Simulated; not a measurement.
# BaH2: the cost of one run

Method: DFT PBE, scalar-relativistic, plane waves, PAW.

**1. The structure to begin with**

The structure is orthorhombic, space group Pnma (No. 62). The conventional cell has a = 6.792 Å, b = 4.168 Å, c = 7.858 Å, α = 90.00°, β = 90.00°, γ = 90.00°. Ba (site symmetry m) has 9 H at 2.50 to 3.00 Å as nearest neighbours. H (site symmetry m) is surrounded by 5 Ba at 2.68 to 3.00 Å. H (site symmetry m) is surrounded by 4 Ba at 2.50 to 2.68 Å.

Coordinates:

```
CELL_PARAMETERS angstrom
6.79200 0.00000 0.00000
0.00000 4.16800 0.00000
0.00000 0.00000 7.85800
ATOMIC_POSITIONS crystal
Ba 0.26029 0.25000 0.88863
Ba 0.23971 0.75000 0.38863
Ba 0.76029 0.25000 0.61137
Ba 0.73971 0.75000 0.11137
H 0.04300 0.25000 0.17400
H 0.45700 0.75000 0.67400
H 0.54300 0.25000 0.32600
H 0.95700 0.75000 0.82600
H 0.64600 0.25000 0.91350
H 0.85400 0.75000 0.41350
H 0.14600 0.25000 0.58650
H 0.35400 0.75000 0.08650
```

The structure comes from the Crystallography Open Database.

(A quick probe on a coarse mesh, which set the mesh and smearing, is not shown.)

**3. The relaxation**

File input.yaml:

```yaml
crystal:
  lattice:
    - [6.792, 0.0, 0.0]
    - [0.0, 4.168, 0.0]
    - [0.0, 0.0, 7.858]
  atoms:
    - { symbol: Ba, position: [0.26029, 0.25, 0.88863] }
    - { symbol: Ba, position: [0.23971, 0.75, 0.38863] }
    - { symbol: Ba, position: [0.76029, 0.25, 0.61137] }
    - { symbol: Ba, position: [0.73971, 0.75, 0.11137] }
    - { symbol: H, position: [0.043, 0.25, 0.174] }
    - { symbol: H, position: [0.457, 0.75, 0.674] }
    - { symbol: H, position: [0.543, 0.25, 0.326] }
    - { symbol: H, position: [0.957, 0.75, 0.826] }
    - { symbol: H, position: [0.646, 0.25, 0.9135] }
    - { symbol: H, position: [0.854, 0.75, 0.4135] }
    - { symbol: H, position: [0.146, 0.25, 0.5865] }
    - { symbol: H, position: [0.354, 0.75, 0.0865] }
basis:
  ecutwfc: 420
kpoints:
  mp_grid: { grid: [4, 6, 4] }
hamiltonian:
  xc: pbe
scf:
  occupations: { method: gaussian, width: 0.02 }
output:
  forces: true
  stress: true
  eigenvalues: true
  write_density: true
  write_potential: true
  elf: true
  volumetric_format: npy
relax:
  adjacent_minimum: "off"
  f_tol: 0.005
  max_steps: 80
  cell: { stress_tol: 0.05 }
```

Started as:

```sh
$ dft run input.yaml --threads 8 --pin off --max-ram 22528MiB --backend cpu --events-out ev --progress --plain --runs-dir out
```

**Question.** How long does this run take on 8 threads of Arm Neoverse V1, shared host, and how much memory does it need?

About 18 s, with a peak of 0.91 GiB.
